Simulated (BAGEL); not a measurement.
# C2H3In (SMILES C#[C][InH2]), step by step

Aim: the energy (HF/x2c-SVPall), then the energy (NEVPT2(2,2)/x2c-SVPall) of C2H3In. 

The results are computed with BAGEL 1.2.2.

2 further runs of the same task are left out: 2 set aside as unsound or not needed.

## Step 1: The system as given

The species is C2H3In (6 atoms), meant as a singlet with charge 0. SMILES: `C#[C][InH2]`. The C1–H4 distance was set to 2.026 Å, away from the relaxed value. At this shape a bond of the SMILES string is far longer than usual.

Bond lengths: C1–C2 1.210 Å, C2–In3 2.097 Å, In3–H5 1.713 Å, In3–H6 1.713 Å. Angles: C1–C2–In3 180.0°, C2–In3–H5 117.0°, C2–In3–H6 117.0°, H5–In3–H6 126.0°.

## Step 2: A single-point energy at HF/x2c-SVPall (DKH2, density fitting with AutoAux) (run 1)

input.json reads:

```json
{ "bagel" : [

{
  "title" : "molecule",
  "basis" : "x2c-svpall.json",
  "df_basis" : "x2c-svpall-autoaux.json",
  "angstrom" : true,
  "dkh" : true,
  "geometry" : [
    { "atom" : "C", "xyz" : [      -0.094436,      -0.972522,       0.007720 ] },
    { "atom" : "C", "xyz" : [       0.021764,       0.232078,      -0.001480 ] },
    { "atom" : "In", "xyz" : [       0.224064,       2.319378,      -0.017980 ] },
    { "atom" : "H", "xyz" : [      -0.289000,      -2.989600,       0.023300 ] },
    { "atom" : "H", "xyz" : [       0.765664,       3.036978,      -1.476180 ] },
    { "atom" : "H", "xyz" : [      -0.167236,       3.150978,       1.427620 ] }
  ]
},

{ "title" : "hf" },

{ "title" : "print", "file" : "orbitals.molden", "orbitals" : true }

]}
```

The basis set x2c-SVPall is read from a file made from the Basis Set Exchange's data (not shown).

The run is started by

```sh
$ BAGEL_NUM_THREADS=1 BAGEL input.json > input.out
```

Standard output:

```text
* using 1 threads per process

  ===============================================================
  ===============================================================

  *** Geometry ***

  { "atom" : "C", "xyz" : [     -0.178458,     -1.837800,      0.014589 ] },
  { "atom" : "C", "xyz" : [      0.041128,      0.438564,     -0.002797 ] },
  { "atom" : "In", "xyz" : [      0.423420,      4.382989,     -0.033977 ] },
  { "atom" : "H", "xyz" : [     -0.546131,     -5.649525,      0.044031 ] },
  { "atom" : "H", "xyz" : [      1.446895,      5.739057,     -2.789576 ] },
  { "atom" : "H", "xyz" : [     -0.316030,      5.954485,      2.697811 ] },

  Number of auxiliary basis functions:      657

  Since a DF basis is specified, we compute 2- and 3-index integrals:
    o Being stored without compression. Storage requirement is 0.033 GB

  Number of basis functions:       79
  Number of electrons      :       64

    * METHOD: MOLECULE                             0.37

  *** RHF ***

  === Nuclear Repulsion ===
   178.3969382779

      * DIIS with orbital gradients will be used.

  === RHF iteration (x2c-svpall.json) ===
      0      -5953.18020740          0.01478170           0.15
      1      -5953.27918597          0.00992814           0.14
      2      -5953.32762403          0.00145008           0.14
      3      -5953.33016465          0.00040139           0.14
      4      -5953.33028018          0.00023548           0.14
      5      -5953.33031892          0.00003027           0.14
      6      -5953.33032019          0.00001070           0.14
      7      -5953.33032037          0.00000443           0.14
      8      -5953.33032042          0.00000181           0.14
      9      -5953.33032042          0.00000045           0.14
     10      -5953.33032042          0.00000016           0.14
     11      -5953.33032042          0.00000007           0.14
     12      -5953.33032042          0.00000001           0.14
     13      -5953.33032042          0.00000000           0.14
    * SCF iteration converged.

    * Permanent dipole moment:
           (    0.022861,     0.238990,    -0.002005) a.u.

    * METHOD: HF                                   2.45

    * METHOD: PRINT                                0.01

  ===============================================================
```

It took 3 s on 1 thread of Arm Neoverse V2, shared host; peak memory 0.15 GiB.

## Step 3: The energy at NEVPT2(2,2)/x2c-SVPall (DKH2, density fitting with AutoAux) (run 2)

calc.json reads:

```json
{ "bagel" : [

{
  "title" : "molecule",
  "basis" : "x2c-svpall.json",
  "df_basis" : "x2c-svpall-autoaux.json",
  "angstrom" : true,
  "dkh" : true,
  "geometry" : [
    { "atom" : "C", "xyz" : [   -0.094436,   -0.972522,    0.007720 ] },
    { "atom" : "C", "xyz" : [    0.021764,    0.232078,   -0.001480 ] },
    { "atom" : "In", "xyz" : [    0.224064,    2.319378,   -0.017980 ] },
    { "atom" : "H", "xyz" : [   -0.289000,   -2.989600,    0.023300 ] },
    { "atom" : "H", "xyz" : [    0.765664,    3.036978,   -1.476180 ] },
    { "atom" : "H", "xyz" : [   -0.167236,    3.150978,    1.427620 ] }
  ]
},
{ "title" : "hf" },
{ "title" : "casscf", "nstate" : 1, "nact" : 2, "nclosed" : 31, "active" : [28, 33], "maxiter" : 200, "natocc" : true },
{ "title" : "nevpt2", "nstate" : 1, "nact" : 2, "nclosed" : 31, "active" : [28, 33], "maxiter" : 200, "natocc" : true, "ncore" : 20 },
{ "title" : "print", "file" : "orbitals.molden", "orbitals" : true }

]}
```

The basis set x2c-SVPall is read from a file made from the Basis Set Exchange's data (not shown).

The run is started by

```sh
$ BAGEL_NUM_THREADS=1 BAGEL calc.json > calc.out
```

Standard output:

```text
* using 1 threads per process

  ===============================================================
  ===============================================================

  *** Geometry ***

  { "atom" : "C", "xyz" : [     -0.178458,     -1.837800,      0.014589 ] },
  { "atom" : "C", "xyz" : [      0.041128,      0.438564,     -0.002797 ] },
  { "atom" : "In", "xyz" : [      0.423420,      4.382989,     -0.033977 ] },
  { "atom" : "H", "xyz" : [     -0.546131,     -5.649525,      0.044031 ] },
  { "atom" : "H", "xyz" : [      1.446895,      5.739057,     -2.789576 ] },
  { "atom" : "H", "xyz" : [     -0.316030,      5.954485,      2.697811 ] },

  Number of auxiliary basis functions:      657

  Since a DF basis is specified, we compute 2- and 3-index integrals:
    o Being stored without compression. Storage requirement is 0.033 GB

  Number of basis functions:       79
  Number of electrons      :       64

    * METHOD: MOLECULE                             0.37

  *** RHF ***

  === Nuclear Repulsion ===
   178.3969382779

      * DIIS with orbital gradients will be used.

  === RHF iteration (x2c-svpall.json) ===
      0      -5953.18020740          0.01478170           0.15
      1      -5953.27918597          0.00992814           0.14
      2      -5953.32762403          0.00145008           0.14
      3      -5953.33016465          0.00040139           0.14
      4      -5953.33028018          0.00023548           0.14
      5      -5953.33031892          0.00003027           0.14
      6      -5953.33032019          0.00001070           0.14
      7      -5953.33032037          0.00000443           0.14
      8      -5953.33032042          0.00000181           0.14
      9      -5953.33032042          0.00000045           0.14
     10      -5953.33032042          0.00000016           0.14
     11      -5953.33032042          0.00000007           0.14
     12      -5953.33032042          0.00000001           0.14
     13      -5953.33032042          0.00000000           0.14
    * SCF iteration converged.

    * Permanent dipole moment:
           (    0.022861,     0.238990,    -0.002005) a.u.

    * METHOD: HF                                   2.46

  ---------------------------
      CASSCF calculation
  ---------------------------

    ==== Active orbitals : =====
         Orbital 28
         Orbital 33
    ============================

    * nstate   :      1
    * nclosed  :     31
    * nact     :      2
    * nvirt    :     46
  === CASSCF iteration (x2c-svpall.json) ===

    * Using the second-order algorithm

      0  0     -5953.33794463     1.26e-03      0.04

      1  0     -5953.37943503     3.05e-03      0.66

      2  0     -5953.39047450     9.59e-04      0.67

      3  0     -5953.39086759     1.87e-04      0.72

      4  0     -5953.39088003     4.11e-05      0.76

      5  0     -5953.39088057     9.52e-06      0.75

      6  0     -5953.39088060     2.23e-06      0.76

      7  0     -5953.39088060     5.22e-07      0.74

      8  0     -5953.39088060     1.22e-07      0.67

      9  0     -5953.39088060     2.86e-08      0.69

     10  0     -5953.39088060     6.70e-09      0.60

    * Second-order optimization converged. *

     guess   0:   closed 1.                   open ..

  === FCI iteration ===

      0  0     -5953.32538821     9.17e-02      0.00
      1  0     -5953.38829164     1.67e-02      0.00
      2  0 *   -5953.39088060     3.09e-16      0.00

     * ci vector, state   0, <S^2> = 0.0000
       2.     0.9411518872
       .2    -0.3379839128

    * METHOD: CASSCF                               7.55

    * freezing 20 orbitals

  === DF-NEVPT2 calculation ===

    * 3-index integral transformation done
    * assembly done

      NEVPT2 correlation energy:   -0.3389041367      0.10

          (+0)     -0.2689476921
          (+0)'    -0.0360642473
          (+1)     -0.0085881523
          (+1)'    -0.0000141877
          (+2)     -0.0001473832
          (-1)     -0.0225622807
          (-1)'    -0.0000186226
          (-2)     -0.0025615708

      NEVPT2 total energy:       -5953.7297847409

    * METHOD: NEVPT2                               0.33

    * METHOD: PRINT                                0.01

  ===============================================================
```

It took 11 s on 1 thread of Arm Neoverse V2, shared host; peak memory 0.16 GiB.

## Step 4: Results

| quantity | value |
| --- | --- |
| run 1, HF/x2c-SVPall: total energy | -5953.33032 Eh |
| run 1, HF/x2c-SVPall: dipole moment | 0.61 D |
| run 1, HF/x2c-SVPall: HOMO energy | -10.36 eV |
| run 1, HF/x2c-SVPall: LUMO energy | -0.11 eV |
| run 1, HF/x2c-SVPall: HOMO–LUMO gap | 10.25 eV |
| run 2, NEVPT2(2,2)/x2c-SVPall: total energy | -5953.72978 Eh |

In words: One bond (run 1, HF/x2c-SVPall) is far stretched, which a spin-restricted single reference describes badly; a broken-symmetry solution may lie lower.
